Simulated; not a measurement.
# Tl2Br3: the cost of one run

Method: DFT PBE, scalar-relativistic, plane waves, PAW, unless a step names another level.

4 further runs of the same task are left out: 1 that didn't finish, 3 set aside as unsound or not needed.

### 1 The system as given

It takes space group Pm-3m (No. 221, cubic). Conventional cell: a = 5.806 Å, b = 5.806 Å, c = 5.806 Å, α = 90.00°, β = 90.00°, γ = 90.00°. Tl (site symmetry m-3m) has 6 Br at 2.90 Å as nearest neighbours. Tl (site symmetry m-3m) has 12 Br at 4.11 Å as nearest neighbours. Br (site symmetry 4/mmm) is surrounded by 6 Tl at 2.90 to 4.11 Å.

Structure file:

```xyz
5
Lattice="5.8064 0.0000 0.0000 0.0000 5.8064 0.0000 0.0000 0.0000 5.8064" Properties=species:S:1:pos:R:3 pbc="T T T"
Tl    2.9032    2.9032    2.9032
Tl    0.0000    0.0000    0.0000
Br    0.0000    2.9032    2.9032
Br    2.9032    0.0000    2.9032
Br    2.9032    2.9032    0.0000
```

It is the end of an earlier relaxation with the same method, from a generated guess; it needn't be the stable form of this composition. At a tolerance of 0.05 Å it has space group Pm-3m (No. 221); it has 39.15 Å³/atom, an uncorrected energy of -0.64 eV/atom over the elements.

### 2 Bands, states and charges

input.yaml

```yaml
crystal:
  lattice:
    - [5.80645, 0.0, 0.0]
    - [0.0, 5.80645, 0.0]
    - [0.0, 0.0, 5.80645]
  atoms:
    - { symbol: Tl, position: [0.5, 0.5, 0.5] }
    - { symbol: Tl, position: [0.0, 0.0, 0.0] }
    - { symbol: Br, position: [0.0, 0.5, 0.5] }
    - { symbol: Br, position: [0.5, 0.0, 0.5] }
    - { symbol: Br, position: [0.5, 0.5, 0.0] }
basis:
  ecutwfc: 420
kpoints:
  mp_grid: { grid: [8, 8, 8] }
  band_path:
    path:
      - [[0.0, 0.0, 0.0], [0.0, 0.5, 0.0], [0.5, 0.5, 0.0], [0.0, 0.0, 0.0], [0.5, 0.5, 0.5], [0.0, 0.5, 0.0]]
      - [[0.5, 0.5, 0.5], [0.5, 0.5, 0.0]]
    npoints: 14
hamiltonian:
  xc: pbe
scf:
  occupations: { method: gaussian, width: 0.1 }
  n_extra_bands: 12
output:
  forces: true
  stress: true
  eigenvalues: true
  populations: true
  dos: { projected: true, de: 0.02, nscf_kmesh: { grid: [10, 10, 10] } }
  bader: true
  write_density: true
  write_potential: true
  elf: true
  volumetric_format: npy
```

Command:

```
> dft run input.yaml --threads 1 --pin off --max-ram 3072MiB --backend cpu --events-out ev --progress --plain --runs-dir out
```

What time and memory should one allow on 1 thread of Arm Neoverse V1, shared host?

About 77 s, with a peak of 0.6 GiB.
